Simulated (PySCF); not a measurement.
# RuI₄−: ligand-field states, part 2 of 2

PySCF 2.14.0. Atoms count from 0. Earlier steps stand in the parts before.

## Step 5: Ligand-field states: state-averaged CASSCF (bond length × 1.04)

The job: settings as JSON, then the geometry in Å.

```
{"job": {"kind": "lf", "basis": {"metal": "x2c-TZVPall", "ligand": "x2c-SVPall"}, "nevpt": true, "reuse": true}, "charge": -1, "metal": "Ru", "open_shell": "d5"}
Ru     0.000000     0.000000     0.000000
I      1.573164     1.573164     1.573164
I     -1.573164    -1.573164     1.573164
I     -1.573164     1.573164    -1.573164
I      1.573164    -1.573164    -1.573164
```

Level: state-averaged CASSCF of the metal d shell, SC-NEVPT2 on the averaged canonical orbitals, state-interaction spin-orbit coupling.

The log of the run:

```text
basis functions 207, electrons 257, active (5e, 5o)
start from the orbitals of the previous structure
stage 1: DIIS on the effective Fock matrix, level shift 0.30
cycle   1  E = -32972.9358290263  dE = -3.297e+04  max|g| = 6.715e+00
cycle   2  E = -32976.3695331984  dE = -3.434e+00  max|g| = 5.361e-01
cycle   3  E = -32976.4884934443  dE = -1.190e-01  max|g| = 1.200e-01
cycle   4  E = -32976.4964131463  dE = -7.920e-03  max|g| = 7.520e-02
cycle   5  E = -32976.5078129008  dE = -1.140e-02  max|g| = 3.296e-02
cycle   6  E = -32976.5096137352  dE = -1.801e-03  max|g| = 3.243e-02
cycle   7  E = -32976.5088957465  dE =  7.180e-04  max|g| = 3.403e-02
cycle   8  E = -32976.5105540805  dE = -1.658e-03  max|g| = 1.657e-02
cycle   9  E = -32976.5106427441  dE = -8.866e-05  max|g| = 1.481e-02
cycle  10  E = -32976.5105096410  dE =  1.331e-04  max|g| = 1.712e-02
cycle  11  E = -32976.5105676040  dE = -5.796e-05  max|g| = 1.648e-02
cycle  12  E = -32976.5104830042  dE =  8.460e-05  max|g| = 1.751e-02
cycle  13  E = -32976.5099783275  dE =  5.047e-04  max|g| = 2.313e-02
cycle  14  E = -32976.5088116339  dE =  1.167e-03  max|g| = 3.092e-02
cycle  15  E = -32976.5059923398  dE =  2.819e-03  max|g| = 4.319e-02
cycle  16  E = -32976.4998405379  dE =  6.152e-03  max|g| = 6.358e-02
stage 2: quasi-Newton rotations from the point of smallest gradient
cycle  19  E = -32976.5110047199  dE = -3.620e-04  max|g| = 6.285e-03
cycle  20  E = -32976.5111469190  dE = -1.422e-04  max|g| = 2.082e-03
cycle  21  E = -32976.5111596521  dE = -1.273e-05  max|g| = 9.601e-04
cycle  22  E = -32976.5111605854  dE = -9.333e-07  max|g| = 2.227e-04
cycle  23  E = -32976.5111607060  dE = -1.206e-07  max|g| = 6.442e-05
cycle  24  E = -32976.5111607228  dE = -1.684e-08  max|g| = 2.844e-05
cycle  25  E = -32976.5111607241  dE = -1.324e-09  max|g| = 6.248e-06
converged average energy = -32976.5111607241

 mult deg   label        CASSCF/cm-1   NEVPT2/cm-1
   6   1   6A1                 0.0           0.0
   2   3   2T2             19271.7        6225.2
   4   3   4T1             14181.9        7228.0
   4   3   4T2             16148.7       11341.9
   2   1   2A2             21184.2       13747.4
   4   3   4T2             19896.6       14035.8
   2   3   2T1             22740.0       15514.9
   4   2   4E              18545.9       15666.1
   4   1   4A1             18371.3       16073.0
   2   2   2E              23325.4       16317.8
   2   3   2T2             23279.3       16369.0
   4   2   4E              23539.4       19667.7
   2   3   2T1             27578.4       19717.3
   4   3   4T1             24885.5       21720.0
   2   2   2E              27309.1       21904.1
   2   3   2T2             27088.2       22258.3
   2   1   2A1             26167.0       22662.3
   2   1   2A1             30460.5       22708.3
   2   3   2T2             30262.2       24134.2
   2   3   2T2             32769.2       24590.1
   2   2   2E              32683.9       26706.9
   4   3   4T1             30995.3       27137.0
   2   3   2T1             32178.8       27350.3
   4   1   4A2             33301.1       27617.2
   2   3   2T1             32957.4       27700.6
   2   1   2A2             33066.4       29190.5
   2   3   2T1             36214.5       29970.8
   2   1   2A1             38286.4       30504.1
   2   2   2E              35664.1       30845.3
   4   3   4T2             34602.4       30918.6
   2   3   2T2             36369.3       32312.5
   2   1   2A2             37660.8       32946.8
   2   2   2E              43189.7       34827.1
   2   3   2T1             37678.5       35117.5
   2   3   2T2             45032.0       37095.4
   2   2   2E              48424.7       38510.7
   2   3   2T1             48294.9       39163.6
   2   3   2T2             43149.1       40312.9
   2   1   2A1             49482.4       40966.1
   2   3   2T2             50500.7       42165.5
   2   3   2T1             58213.1       45198.0
   2   2   2E              63551.6       48981.8
   2   3   2T2             64844.2       51259.6

spin-orbit levels / cm-1
      0.00  x2  6A1 0.98
      2.87  x4  6A1 0.98
   5722.72  x2  2T2 0.68 4T1 0.30
   5799.75  x4  2T2 0.79 4T1 0.19
   7380.50  x4  4T1 0.99
   7529.51  x2  4T1 1.00
   7674.93  x4  4T1 0.79 2T2 0.19
   7944.97  x2  4T1 0.67 2T2 0.31
  11119.09  x4  4T2 0.99
  11159.12  x2  4T2 0.99
  11632.81  x4  4T2 0.98
  11699.51  x2  4T2 0.88 2A2 0.09
  13096.15  x2  4T2 0.62 2A2 0.28 4T2 0.09
  13897.95  x4  4T2 0.98
  14385.58  x4  4T2 0.96
  14420.17  x2  4T2 0.97
  14547.92  x2  2A2 0.61 4T2 0.35
  15077.45  x4  2T1 0.58 4E 0.20 4A1 0.19
  15218.10  x2  2T1 0.62 4E 0.35
  15293.61  x2  4E 0.68 2T2 0.31
  15661.06  x4  4E 0.59 2T2 0.19 4A1 0.11
```

It took 53 s on 1 thread of Arm Neoverse V2, shared host; peak memory 0.7 GiB.

Warnings kept with the result: strongly covalent, metal-shell active space is small for this complex.

In short:

```
             quantity     value
spin-orbit constant ζ  582 cm⁻¹
```

Powder susceptibility:

```
T (K)  χT (cm³ K/mol)  μ(eff)
    2           3.596    5.36
   20           4.329    5.88
  100           4.337    5.89
  300           4.337    5.89
```

## Step 6: Ligand-field states: state-averaged CASSCF (bond length × 1.08)

The job: settings as JSON, then the geometry in Å.

```
{"job": {"kind": "lf", "basis": {"metal": "x2c-TZVPall", "ligand": "x2c-SVPall"}, "nevpt": true, "reuse": true}, "charge": -1, "metal": "Ru", "open_shell": "d5"}
Ru     0.000000     0.000000     0.000000
I      1.633670     1.633670     1.633671
I     -1.633670    -1.633670     1.633671
I     -1.633670     1.633670    -1.633671
I      1.633670    -1.633670    -1.633671
```

Method: state-averaged CASSCF of the metal d shell, SC-NEVPT2 on the averaged canonical orbitals, state-interaction spin-orbit coupling.

The log of the run:

```text
basis functions 207, electrons 257, active (5e, 5o)
start from the orbitals of the previous structure
stage 1: DIIS on the effective Fock matrix, level shift 0.30
cycle   1  E = -32975.9762173948  dE = -3.298e+04  max|g| = 2.398e+00
cycle   2  E = -32976.4814426350  dE = -5.052e-01  max|g| = 2.004e-01
cycle   3  E = -32976.4994943067  dE = -1.805e-02  max|g| = 4.927e-02
cycle   4  E = -32976.4968935020  dE =  2.601e-03  max|g| = 7.519e-02
cycle   5  E = -32976.4964336418  dE =  4.599e-04  max|g| = 5.952e-02
cycle   6  E = -32976.5006547657  dE = -4.221e-03  max|g| = 4.273e-02
cycle   7  E = -32976.5054200890  dE = -4.765e-03  max|g| = 1.972e-02
cycle   8  E = -32976.5058015793  dE = -3.815e-04  max|g| = 1.859e-02
cycle   9  E = -32976.5047901019  dE =  1.011e-03  max|g| = 2.781e-02
cycle  10  E = -32976.5023262871  dE =  2.464e-03  max|g| = 4.061e-02
cycle  11  E = -32976.4900878275  dE =  1.224e-02  max|g| = 7.128e-02
cycle  12  E = -32976.4545832928  dE =  3.550e-02  max|g| = 1.118e-01
cycle  13  E = -32976.3800848631  dE =  7.450e-02  max|g| = 1.869e-01
cycle  14  E = -32976.2795808779  dE =  1.005e-01  max|g| = 2.857e-01
cycle  15  E = -32976.1252567172  dE =  1.543e-01  max|g| = 3.818e-01
stage 2: quasi-Newton rotations from the point of smallest gradient
cycle  18  E = -32976.5062932996  dE = -4.917e-04  max|g| = 1.056e-02
cycle  19  E = -32976.5067540891  dE = -4.608e-04  max|g| = 4.152e-03
cycle  20  E = -32976.5067772187  dE = -2.313e-05  max|g| = 1.436e-03
cycle  21  E = -32976.5067801274  dE = -2.909e-06  max|g| = 3.342e-04
cycle  22  E = -32976.5067804459  dE = -3.185e-07  max|g| = 9.679e-05
cycle  23  E = -32976.5067805010  dE = -5.511e-08  max|g| = 6.901e-05
cycle  24  E = -32976.5067805035  dE = -2.547e-09  max|g| = 1.191e-05
cycle  25  E = -32976.5067805038  dE = -2.838e-10  max|g| = 1.667e-06
converged average energy = -32976.5067805038

 mult deg   label        CASSCF/cm-1   NEVPT2/cm-1
   6   1   6A1                 0.0           0.0
   2   3   2T2             21871.7        8382.8
   4   3   4T1             15646.7        8415.5
   4   3   4T2             17213.3       12792.8
   4   3   4T2             21140.7       14717.2
   2   1   2A2             22987.7       15328.0
   4   2   4E              19197.8       16304.2
   4   1   4A1             18995.8       16678.5
   2   3   2T1             24494.3       17104.3
   2   3   2T2             24848.5       18097.1
   2   2   2E              24996.1       18226.7
   4   2   4E              24351.1       20462.3
   2   3   2T1             29305.7       21369.4
   2   2   2E              28550.7       22728.9
   4   3   4T1             25413.7       22753.8
   2   3   2T2             28363.6       23156.5
   2   1   2A1             27235.3       23904.1
   2   1   2A1             32237.2       24410.5
   2   3   2T2             31635.7       25716.6
   2   3   2T2             34511.6       25782.2
   4   3   4T1             31599.7       27306.2
   2   2   2E              33989.4       28097.6
   2   3   2T1             33364.5       28516.0
   4   1   4A2             34568.6       28872.6
   2   3   2T1             34225.1       28959.8
   2   1   2A2             33865.2       30321.1
   2   3   2T1             37345.1       31297.3
   4   3   4T2             35122.8       31344.8
   2   1   2A1             39779.8       31689.6
   2   2   2E              36567.3       31995.6
   2   3   2T2             37125.8       33249.5
   2   1   2A2             38554.4       33492.8
   2   3   2T1             38232.2       35434.5
   2   2   2E              44735.8       35893.6
   2   3   2T2             46334.4       38168.1
   2   2   2E              50227.6       40133.6
   2   3   2T1             49885.6       40536.5
   2   3   2T2             43323.8       40884.3
   2   1   2A1             50727.1       41897.6
   2   3   2T2             51738.6       43195.2
   2   3   2T1             60209.6       46844.1
   2   2   2E              65410.7       50296.2
   2   3   2T2             66858.8       52759.8

spin-orbit levels / cm-1
      0.00  x2  6A1 0.99
      1.98  x4  6A1 0.99
   7512.60  x2  4T1 0.54 2T2 0.44
   7594.61  x4  2T2 0.56 4T1 0.42
   8543.61  x4  4T1 0.99
   8671.46  x2  4T1 1.00
   9141.18  x4  4T1 0.57 2T2 0.42
   9594.79  x2  2T2 0.55 4T1 0.43
  12588.85  x4  4T2 0.99
  12621.33  x2  4T2 0.99
  12974.33  x2  4T2 0.82 2A2 0.10 4T2 0.07
  13055.65  x4  4T2 0.98
  14146.28  x2  4T2 0.80 4T2 0.12 2A2 0.06
  14569.60  x4  4T2 0.98
  15072.28  x4  4T2 0.98
  15103.87  x2  4T2 0.98
  15847.44  x2  2A2 0.80 4T2 0.11 4T2 0.05
  16099.67  x4  4E 0.57 2T1 0.20 4A1 0.19
  16135.84  x2  4E 0.86 2T2 0.10
  16193.86  x2  4E 0.77 2T1 0.21
  16499.66  x4  4A1 0.49 4E 0.34 2T1 0.12
```

It took 52 s on 1 thread of Arm Neoverse V2, shared host; peak memory 0.7 GiB.

Warnings kept with the result: strongly covalent, metal-shell active space is small for this complex.

In short:

```
             quantity     value
spin-orbit constant ζ  630 cm⁻¹
```

Powder susceptibility:

```
T (K)  χT (cm³ K/mol)  μ(eff)
    2           3.959    5.63
   20           4.344    5.89
  100           4.348    5.90
  300           4.348    5.90
```

## Step 7: Ligand field across the series

From the NEVPT2 states (cm⁻¹; the spread is that of the fitted one-electron ligand-field levels):

```
step             setting  ground state   next state  orbital spread  Racah B    ζ  μ(eff), 300 K
   2            as given           6A1  2T2 at 3350            8323      465  519           5.87
   3  bond length × 0.92           2T2  6A1 at 4475           10428      413  344           1.81
   4  bond length × 0.96           2T2   6A1 at 237            9234      439  440           3.08
   5  bond length × 1.04           6A1  2T2 at 6225            7565      476  582           5.89
   6  bond length × 1.08           6A1  2T2 at 8383            6900      486  630           5.90
```

## Step 8: Outcome

What follows sums up all 2 parts.

| quantity | value |
| --- | --- |
| spin-orbit constant ζ (step 2, state-averaged CASSCF) | 519 cm⁻¹ |
| ground multiplicity, μ(eff) at 300 K (step 2, 4 donors at 2.62 Å) | 6, 5.87 μB |
| ground multiplicity, μ(eff) at 300 K (step 3, 4 donors at 2.41 Å) | 2, 1.81 μB |
| ground multiplicity, μ(eff) at 300 K (step 4, 4 donors at 2.52 Å) | 2, 3.08 μB |
| ground multiplicity, μ(eff) at 300 K (step 5, 4 donors at 2.72 Å) | 6, 5.89 μB |
| ground multiplicity, μ(eff) at 300 K (step 6, 4 donors at 2.83 Å) | 6, 5.90 μB |

**Reading.** In step 2 ζ is 45 % of the free ion's 1163 cm⁻¹: an effective value, diluted by mixing with the ligands. In step 2, χT goes from 2.49 at 2 K to 4.31 cm³ K/mol at 300 K, as higher levels fill or mix in. In step 3 the ground spin is not settled: NEVPT2 puts multiplicity 2 lowest, 4475 cm⁻¹ below multiplicity 6, and CASSCF favours 6. In step 4 the ground spin is not settled: NEVPT2 puts multiplicity 2 lowest, 237 cm⁻¹ below multiplicity 6, and CASSCF favours 6. The spread of the ligand-field levels runs from 6900 cm⁻¹ (bond length × 1.08) to 10428 cm⁻¹ (bond length × 0.92); μ(eff) at 300 K: 1.81 to 5.90 μB; the ground multiplicity changes (6, 2). The bonding is strongly covalent, and an active space of the metal's shell alone is small for it, so these values are rough.
